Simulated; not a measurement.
# SbRh3: a listed cell, distorted in several ways

Program: an electronic-structure code. Level of theory: DFT PBEsol, scalar-relativistic, plane waves, PAW. These are calculated values, not measurements.

## (1) The system as given

Symmetry: Pm-3m, No. 221, cubic system. Conventional cell: a = 3.929 Å, b = 3.929 Å, c = 3.929 Å, α = 90.00°, β = 90.00°, γ = 90.00°. Around Sb (site symmetry m-3m) lie 12 Rh at 2.78 Å. Around Rh (site symmetry 4/mmm) lie 4 Sb at 2.78 Å and 8 Rh at 2.78 Å.

As a file:

```cif
data_structure
_symmetry_space_group_name_H-M 'P 1'
_symmetry_Int_Tables_number 1
_cell_length_a 3.9288
_cell_length_b 3.9288
_cell_length_c 3.9288
_cell_angle_alpha 90.000
_cell_angle_beta 90.000
_cell_angle_gamma 90.000
_cell_volume 60.65
loop_
_atom_site_label
_atom_site_type_symbol
_atom_site_fract_x
_atom_site_fract_y
_atom_site_fract_z
_atom_site_occupancy
Sb1 Sb 0.00000 0.00000 0.00000 1
Rh1 Rh 0.50000 0.50000 0.00000 1
Rh2 Rh 0.50000 0.00000 0.50000 1
Rh3 Rh 0.00000 0.50000 0.50000 1
```

The structure comes from the Materials Project (structure only).

## (2) Functional and cell changed: LDA

The change: strain xx, yy, zz, yz, xz, xy = -3.6, -3.6, -3.6, +0.0, +0.0, +0.0 %.

The input, input.yaml:

```yaml
crystal:
  lattice:
    - [3.7863884406, 0.0, 0.0]
    - [0.0, 3.7863884406, 0.0]
    - [0.0, 0.0, 3.7863884406]
  atoms:
    - { symbol: Sb, position: [0.0, 0.0, 0.0] }
    - { symbol: Rh, position: [0.5, 0.5, 0.0] }
    - { symbol: Rh, position: [0.5, 0.0, 0.5] }
    - { symbol: Rh, position: [0.0, 0.5, 0.5] }
basis:
  ecutwfc: 420
kpoints:
  mp_grid: { grid: [10, 10, 10] }
hamiltonian:
  xc: lda
scf:
  occupations: { method: gaussian, width: 0.1 }
output:
  forces: true
  stress: true
  eigenvalues: true
```

What time and memory should one allow on 1 thread of an Arm CPU, shared host?

About 7.3 s, with a peak of 0.37 GiB.
